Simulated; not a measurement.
# interstitial Li in Lu: molecular dynamics, part 2 of 3

The plan is to see whether the interstitial stays in its void or moves on. The start is relaxed first. Runs: 160 steps of 1 fs under a Nosé-Hoover thermostat at 1200 K; 220 steps of 1 fs under a Langevin thermostat at 1680 K. The host cell (hcp) has 12 atoms; the extra atom is the last.

DFT PBE, plane waves, PAW, scalar-relativistic, no spin polarisation.

## Step 5: The log goes on: dynamics from the start

The log, continued, cut to the lines that bear on the results:

```text
md step    39: t =    39.00 fs  T =   781.8 K  F+E_penalty+E_count = -176991.42129675 eV  E_kin = 1.212706 eV  conserved = -176990.22771874 eV  (3 SCF iters)
[...]
md step    59: t =    59.00 fs  T =   431.0 K  F+E_penalty+E_count = -176990.83945596 eV  E_kin = 0.668548 eV  conserved = -176990.22758802 eV  (3 SCF iters)
[...]
  atom   4  Lu    -0.29888346     0.81617964     0.01008409
  atom   5  Lu    -0.44486717     0.08034859    -0.15715689
  atom   6  Lu     0.21143136     0.00391636     0.84965608
  atom   7  Lu     0.06979427     0.15062362    -0.12252818
  atom   8  Lu     0.84320322     0.15559833    -0.33673788
[...]
--- MD trajectory: 160 steps, t = 0.0 → 160.0 fs ---
  final state: T = 845.1 K   F+E_penalty+E_count = -176990.95858625 eV   E_kin = 1.310840 eV
  conserved energy: peak-to-peak 2.642e-4 eV (2.033e-5 eV/atom) over 160.0 fs
```

It took 18 min on 4 threads of Intel Xeon 6975P-C (Granite Rapids), shared host; peak memory 2.2 GiB.

## Step 6: The trajectory

The trajectory, every 7 steps (energies from step 0); msd is the mean square displacement from the start, the centre of mass held:

| time (fs) | T (K) | potential energy change (meV/atom) | conserved energy change (meV/atom) | msd Li (Å²) | msd Lu (Å²) |
| --- | --- | --- | --- | --- | --- |
| 0.0 | 1200 | 0.0 | 0.00 | 0.000 | 0.000 |
| 7.0 | 1164 | 4.3 | 0.00 | 0.016 | 0.001 |
| 14.0 | 1088 | 13.4 | 0.01 | 0.046 | 0.003 |
| 21.0 | 1015 | 22.3 | 0.01 | 0.064 | 0.007 |
| 28.0 | 948 | 30.7 | 0.01 | 0.060 | 0.012 |
| 35.0 | 854 | 42.3 | 0.00 | 0.052 | 0.018 |
| 42.0 | 721 | 59.0 | 0.01 | 0.055 | 0.024 |
| 49.0 | 577 | 77.1 | 0.02 | 0.067 | 0.031 |
| 56.0 | 466 | 91.5 | 0.02 | 0.079 | 0.038 |
| 63.0 | 394 | 101.3 | 0.01 | 0.097 | 0.045 |
| 70.0 | 339 | 109.2 | 0.01 | 0.134 | 0.051 |
| 77.0 | 283 | 117.4 | 0.01 | 0.194 | 0.056 |
| 84.0 | 236 | 124.5 | 0.02 | 0.260 | 0.060 |
| 91.0 | 230 | 126.9 | 0.02 | 0.298 | 0.064 |
| 98.0 | 282 | 122.6 | 0.02 | 0.289 | 0.066 |
| 105.0 | 370 | 114.8 | 0.01 | 0.245 | 0.068 |
| 112.0 | 449 | 108.8 | 0.01 | 0.197 | 0.069 |
| 119.0 | 510 | 105.2 | 0.02 | 0.165 | 0.070 |
| 126.0 | 590 | 99.5 | 0.02 | 0.148 | 0.070 |
| 133.0 | 705 | 89.9 | 0.01 | 0.144 | 0.070 |
| 140.0 | 811 | 81.2 | 0.01 | 0.168 | 0.070 |
| 147.0 | 863 | 78.9 | 0.01 | 0.228 | 0.070 |
| 154.0 | 860 | 82.6 | 0.01 | 0.304 | 0.070 |
| 160.0 | 845 | 87.0 | 0.02 | 0.352 | 0.070 |

time (fs), T (K) and a bar:
```
      0.0       1200 ##############################
      7.0       1164 #############################
     14.0       1088 ###########################
     21.0       1015 ########################
     28.0        948 ######################
     35.0        854 ###################
     42.0        721 ###############
     49.0        577 ###########
     56.0        466 #######
     63.0        394 #####
     70.0        339 ###
     77.0        283 ##
     83.0        241 
     90.0        227 
     97.0        271 #
    104.0        357 ####
    111.0        439 #######
    118.0        501 ########
    125.0        577 ###########
    132.0        687 ##############
    139.0        799 ##################
    146.0        859 ###################
    153.0        863 ####################
    160.0        845 ###################
```

Pair distribution over the second half of the run:

| r (Å) | g Lu–Li |
| --- | --- |
| 0.68 | 0.00 |
| 0.84 | 0.00 |
| 1.00 | 0.00 |
| 1.16 | 0.00 |
| 1.32 | 0.00 |
| 1.48 | 0.00 |
| 1.64 | 0.00 |
| 1.80 | 0.00 |
| 1.96 | 0.00 |
| 2.12 | 0.00 |
| 2.28 | 1.70 |
| 2.44 | 2.12 |
| 2.60 | 2.94 |

## Step 7: Snapshots as a file

Positions (Å) and forces (eV/Å):

```xyz
13
Lattice="7.020 0.000 0.000 -5.265 9.119 0.000 0.000 0.000 5.563" Properties=species:S:1:pos:R:3:forces:R:3 pbc="T T T" time_fs=20.0 T=1025 dE=0.2746
Lu    0.153   -0.266    0.040    0.504    0.183   -0.052
Lu   -0.014    2.037    2.984    0.097   -0.031   -0.296
Lu   -1.697    3.446    0.047    0.115   -0.107    0.263
Lu   -1.782    5.228    2.887    0.251   -0.487   -0.191
Lu   -3.536    6.035    0.049   -0.065   -0.026   -0.016
Lu   -3.424    7.969    2.783   -0.686    0.440   -0.003
Lu    3.265   -0.298   -0.062   -0.673   -0.294   -0.010
Lu    3.485    1.997    2.931   -0.030    0.297    0.011
Lu    1.818    3.025    0.141   -0.170   -0.313    0.027
Lu    1.672    5.042    2.837    0.264   -0.008    0.186
Lu    0.087    6.174    0.069   -0.443   -0.037    0.121
Lu   -0.031    8.188    2.873    0.345   -0.381   -0.064
Li    5.080    0.949    0.536    0.492    0.762    0.023
13
Lattice="7.020 0.000 0.000 -5.265 9.119 0.000 0.000 0.000 5.563" Properties=species:S:1:pos:R:3:forces:R:3 pbc="T T T" time_fs=40.0 T=762 dE=0.7002
Lu    0.108   -0.279    0.070    0.695    0.269   -0.084
Lu   -0.039    2.053    3.050    0.219   -0.040   -0.458
Lu   -1.690    3.379    0.048    0.197    1.017    0.229
Lu   -1.817    5.273    2.920    0.528   -1.019   -0.315
Lu   -3.513    6.027    0.036   -0.103   -0.113    0.058
Lu   -3.326    7.910    2.762   -1.322    0.809   -0.104
Lu    3.247   -0.326   -0.127    0.085    0.197    0.370
Lu    3.454    1.954    2.939   -0.083    0.517    0.060
Lu    1.861    3.106    0.141   -0.356   -0.642    0.013
Lu    1.628    5.070    2.792    0.511    0.010    0.353
Lu    0.145    6.165    0.048   -0.863   -0.136    0.145
Lu   -0.066    8.237    2.894    0.628   -0.519   -0.199
Li    5.130    1.105    0.639   -0.136   -0.350   -0.069
13
Lattice="7.020 0.000 0.000 -5.265 9.119 0.000 0.000 0.000 5.563" Properties=species:S:1:pos:R:3:forces:R:3 pbc="T T T" time_fs=60.0 T=421 dE=1.2676
Lu    0.079   -0.285    0.098    0.891    0.286   -0.125
Lu   -0.059    2.068    3.108    0.270   -0.045   -0.617
Lu   -1.678    3.332    0.055    0.222    1.375    0.276
Lu   -1.840    5.296    2.946    0.755   -1.402   -0.402
Lu   -3.492    6.016    0.025   -0.159   -0.104    0.151
Lu   -3.255    7.869    2.738   -1.757    1.089   -0.243
Lu    3.229   -0.351   -0.184    0.274    0.364    0.630
Lu    3.421    1.923    2.949   -0.074    0.682    0.064
Lu    1.897    3.175    0.140   -0.474   -0.875   -0.026
Lu    1.595    5.099    2.755    0.685    0.008    0.495
Lu    0.185    6.154    0.030   -1.121   -0.109    0.133
Lu   -0.089    8.276    2.912    0.860   -0.690   -0.230
Li    5.130    1.115    0.712   -0.370   -0.580   -0.104
13
Lattice="7.020 0.000 0.000 -5.265 9.119 0.000 0.000 0.000 5.563" Properties=species:S:1:pos:R:3:forces:R:3 pbc="T T T" time_fs=80.0 T=260 dE=1.5703
Lu    0.069   -0.285    0.125    0.994    0.376   -0.151
Lu   -0.073    2.082    3.153    0.228   -0.074   -0.873
Lu   -1.661    3.312    0.069    0.170    0.492    0.640
Lu   -1.848    5.288    2.964    0.806   -1.487   -0.459
Lu   -3.473    6.004    0.016   -0.236    0.019    0.194
Lu   -3.221    7.850    2.708   -1.845    1.190   -0.302
Lu    3.215   -0.369   -0.230   -0.386   -0.012    0.430
Lu    3.386    1.905    2.960    0.039    0.804    0.031
Lu    1.923    3.227    0.139   -0.478   -1.008   -0.071
Lu    1.576    5.129    2.727    0.763   -0.044    0.593
Lu    0.202    6.139    0.014   -1.193    0.066    0.149
Lu   -0.092    8.300    2.925    1.010   -0.926   -0.074
Li    4.955    0.872    0.726    0.128    0.603   -0.107
13
Lattice="7.020 0.000 0.000 -5.265 9.119 0.000 0.000 0.000 5.563" Properties=species:S:1:pos:R:3:forces:R:3 pbc="T T T" time_fs=100.0 T=305 dE=1.5660
Lu    0.079   -0.277    0.150    0.596    0.494   -0.135
Lu   -0.084    2.096    3.182    0.237   -0.100   -0.957
Lu   -1.639    3.303    0.098    0.143    0.488    0.640
Lu   -1.838    5.247    2.973    0.657   -1.241   -0.484
Lu   -3.459    5.990    0.011   -0.282    0.105    0.170
Lu   -3.227    7.856    2.669   -1.636    0.989   -0.206
Lu    3.192   -0.389   -0.269   -0.437   -0.147    0.368
Lu    3.349    1.905    2.974    0.166    0.791    0.014
Lu    1.940    3.259    0.137   -0.497   -1.121   -0.074
Lu    1.572    5.160    2.711    0.780   -0.117    0.623
Lu    0.193    6.125    0.001   -1.100    0.177    0.173
Lu   -0.074    8.305    2.937    0.922   -0.810   -0.188
Li    4.836    0.888    0.692    0.453    0.492    0.057
13
Lattice="7.020 0.000 0.000 -5.265 9.119 0.000 0.000 0.000 5.563" Properties=species:S:1:pos:R:3:forces:R:3 pbc="T T T" time_fs=120.0 T=520 dE=1.3601
Lu    0.105   -0.257    0.174    0.178    0.440   -0.232
Lu   -0.090    2.108    3.192    0.276   -0.138   -0.852
Lu   -1.611    3.307    0.143    0.219    1.313    0.282
Lu   -1.812    5.173    2.971    0.359   -0.698   -0.448
Lu   -3.450    5.978    0.010   -0.315    0.101    0.100
Lu   -3.271    7.886    2.622   -1.179    0.584    0.045
Lu    3.158   -0.413   -0.303    0.404    0.346    0.652
Lu    3.312    1.922    2.988    0.328    0.654   -0.041
Lu    1.948    3.268    0.132   -0.553   -1.145    0.003
Lu    1.587    5.191    2.707    0.723   -0.234    0.572
Lu    0.157    6.114   -0.009   -0.841    0.221    0.232
Lu   -0.032    8.293    2.946    0.580   -0.548   -0.348
Li    4.913    1.121    0.676   -0.179   -0.895    0.036
13
Lattice="7.020 0.000 0.000 -5.265 9.119 0.000 0.000 0.000 5.563" Properties=species:S:1:pos:R:3:forces:R:3 pbc="T T T" time_fs=140.0 T=811 dE=1.0562
Lu    0.138   -0.225    0.195    0.031    0.280   -0.482
Lu   -0.090    2.119    3.183    0.285   -0.211   -0.701
Lu   -1.576    3.337    0.201   -0.027    0.424    0.180
Lu   -1.775    5.077    2.959    0.000    0.045   -0.293
Lu   -3.447    5.967    0.010   -0.388    0.110   -0.029
Lu   -3.345    7.931    2.571   -0.507    0.228    0.439
Lu    3.129   -0.432   -0.327    0.452    0.377    0.393
Lu    3.279    1.956    3.003    0.615    0.430   -0.192
Lu    1.943    3.253    0.127   -0.554   -1.007    0.135
Lu    1.619    5.220    2.716    0.555   -0.433    0.469
Lu    0.099    6.106   -0.015   -0.407    0.397    0.342
Lu    0.026    8.266    2.949    0.170   -0.452   -0.243
Li    4.931    0.983    0.675   -0.225   -0.187   -0.017
13
Lattice="7.020 0.000 0.000 -5.265 9.119 0.000 0.000 0.000 5.563" Properties=species:S:1:pos:R:3:forces:R:3 pbc="T T T" time_fs=160.0 T=845 dE=1.1306
Lu    0.173   -0.184    0.206   -0.282    0.290   -0.777
Lu   -0.084    2.125    3.158    0.271   -0.346   -0.510
Lu   -1.540    3.378    0.265   -0.296   -0.813   -0.080
Lu   -1.736    4.976    2.940   -0.299    0.816    0.010
Lu   -3.452    5.957    0.010   -0.445    0.080   -0.157
Lu   -3.435    7.986    2.528    0.211    0.004    0.850
Lu    3.107   -0.444   -0.343    0.070    0.151   -0.122
Lu    3.258    2.001    3.014    0.843    0.156   -0.337
Lu    1.926    3.214    0.125   -0.489   -0.754    0.277
Lu    1.666    5.240    2.737    0.324   -0.660    0.345
Lu    0.029    6.108   -0.014    0.094    0.565    0.423
Lu    0.092    8.227    2.946   -0.230   -0.395   -0.061
Li    4.849    0.740    0.680    0.229    0.906    0.140
```

On run 1: Against a set 1200 K the second half averages 545 K, going from 260 to 845 K over that half; 103 meV/atom has gone into potential energy, and a thermostat that acts over some 100 fs has not made it up in 160 fs. The conserved energy strays from its start by at most 0.02 meV/atom, under 0.1 % of the mean kinetic energy, so a step of 1 fs is short enough over this time. The farthest move is 0.59 Å, against a mean nearest distance of 3.2 Å at the start: no atom has changed site so far. The interstitial Li13 strays up to 0.59 Å from where this run began and ends 0.59 Å from it (the host's drift taken out), so it has kept its site.

## Step 8: Run 2

220 steps of 1 fs under a Langevin thermostat at 1680 K, starting from the last frame of an earlier run, with new velocities.

The input, input.yaml:

```yaml
crystal:
  lattice:
    - [7.02, 0.0, 0.0]
    - [-5.265, 9.119248, 0.0]
    - [0.0, 0.0, 5.56335]
  atoms:
    - { symbol: Lu, position: [0.00951291, -0.0201448, 0.03709893] }
    - { symbol: Lu, position: [0.16280753, 0.23306476, 0.56760723] }
    - { symbol: Lu, position: [0.05853656, 0.37048098, 0.04761781] }
    - { symbol: Lu, position: [0.16188625, 0.54563266, 0.52855559] }
    - { symbol: Lu, position: [-0.0018138, 0.65326493, 0.00182768] }
    - { symbol: Lu, position: [0.16742623, 0.87567421, 0.45437899] }
    - { symbol: Lu, position: [0.40616473, -0.0486545, -0.0616636] }
    - { symbol: Lu, position: [0.62875379, 0.21946543, 0.54185789] }
    - { symbol: Lu, position: [0.53872531, 0.35241184, 0.02253976] }
    - { symbol: Lu, position: [0.66824486, 0.57462676, 0.49189612] }
    - { symbol: Lu, position: [0.50645734, 0.66975904, -0.00252902] }
    - { symbol: Lu, position: [0.68974714, 0.90214306, 0.52948342] }
    - { symbol: Li, position: [0.7516119, 0.08115701, 0.12229664] }
basis:
  ecutwfc: 420.0
kpoints:
  mp_grid: { grid: [3, 2, 3] }
hamiltonian:
  xc: pbe
scf:
  occupations: { method: fermi_dirac, width: 0.05 }
  lower_state_search: "off"
md:
  timestep: 1
  n_steps: 220
  ensemble: nvt_langevin
  temperature: 1680.0
  initial_velocities: maxwell_boltzmann
  seed: 509227
  friction: 0.05
```

On the command line:

```
$ dft run input.yaml --threads 4 --pin off --max-ram 10240MiB --backend cpu --events-out ev --progress --plain --runs-dir out
```

Output, cut to the lines that bear on the results:

```text
Warning: md: disabling space-group detection — thermal motion breaks the input geometry's symmetry, so no spatial operation reduces the k-mesh or symmetrises the density; time reversal is kept, so that k and −k are solved as one point where they differ and the mesh holds both, and exact [...]
Warning: RAYON_NUM_THREADS=4 ignored (pool sized by the plan → 4); use --threads N
[...]
Pseudopotentials: kind: paw
Pseudopotential: Lu, paw, valence charge 25, recommended cutoff 420 eV (normal), Lu.paw
Pseudopotential: Li, paw, valence charge 3, recommended cutoff 420 eV (normal), Li.paw
[...]
md step    10: t =    10.00 fs  T =  1491.7 K  F+E_penalty+E_count = -176990.93916489 eV  E_kin = 2.506573 eV  (10 SCF iters)
[...]
md step    20: t =    20.00 fs  T =  2014.6 K  F+E_penalty+E_count = -176990.68717383 eV  E_kin = 3.385239 eV  (11 SCF iters)
[...]
md step    30: t =    30.00 fs  T =  1934.2 K  F+E_penalty+E_count = -176990.53824783 eV  E_kin = 3.250116 eV  (10 SCF iters)
[...]
md step    38: t =    38.00 fs  T =  1676.6 K  F+E_penalty+E_count = -176990.67628937 eV  E_kin = 2.817399 eV  (7 SCF iters)
md step    39: t =    39.00 fs  T =  1574.3 K  F+E_penalty+E_count = -176990.66685614 eV  E_kin = 2.645360 eV  (8 SCF iters)
```

## Step 9: The output, continued: dynamics from the last frame of the run before

Output, continued, cut to the lines that bear on the results:

```text
md step    40: t =    40.00 fs  T =  1627.2 K  F+E_penalty+E_count = -176990.65337856 eV  E_kin = 2.734284 eV  (10 SCF iters)
[...]
md step    62: t =    62.00 fs  T =  1724.0 K  F+E_penalty+E_count = -176989.87872531 eV  E_kin = 2.896936 eV  (8 SCF iters)
[...]
md step    84: t =    84.00 fs  T =  1839.2 K  F+E_penalty+E_count = -176989.90738697 eV  E_kin = 3.090583 eV  (8 SCF iters)
[...]
  atom   3  Lu     1.47994834     0.45103570    -0.75556691
  atom   4  Lu     0.51405732    -0.87618553    -0.46257142
  atom   5  Lu    -0.93013323     1.27274789     0.85039729
  atom   6  Lu    -0.25740820     0.77354943    -0.64893144
  atom   7  Lu     0.40869104    -0.21901901     0.82856056
  atom   8  Lu     0.31035359     0.06988343    -0.35026059
[...]
--- MD trajectory: 220 steps, t = 0.0 → 220.0 fs ---
  final state: T = 1608.8 K   F+E_penalty+E_count = -176989.95859792 eV   E_kin = 2.703316 eV
```

It took 35 min on 4 threads of Intel Xeon 6975P-C (Granite Rapids), shared host; peak memory 2.2 GiB.

[end of part 2 of 3]
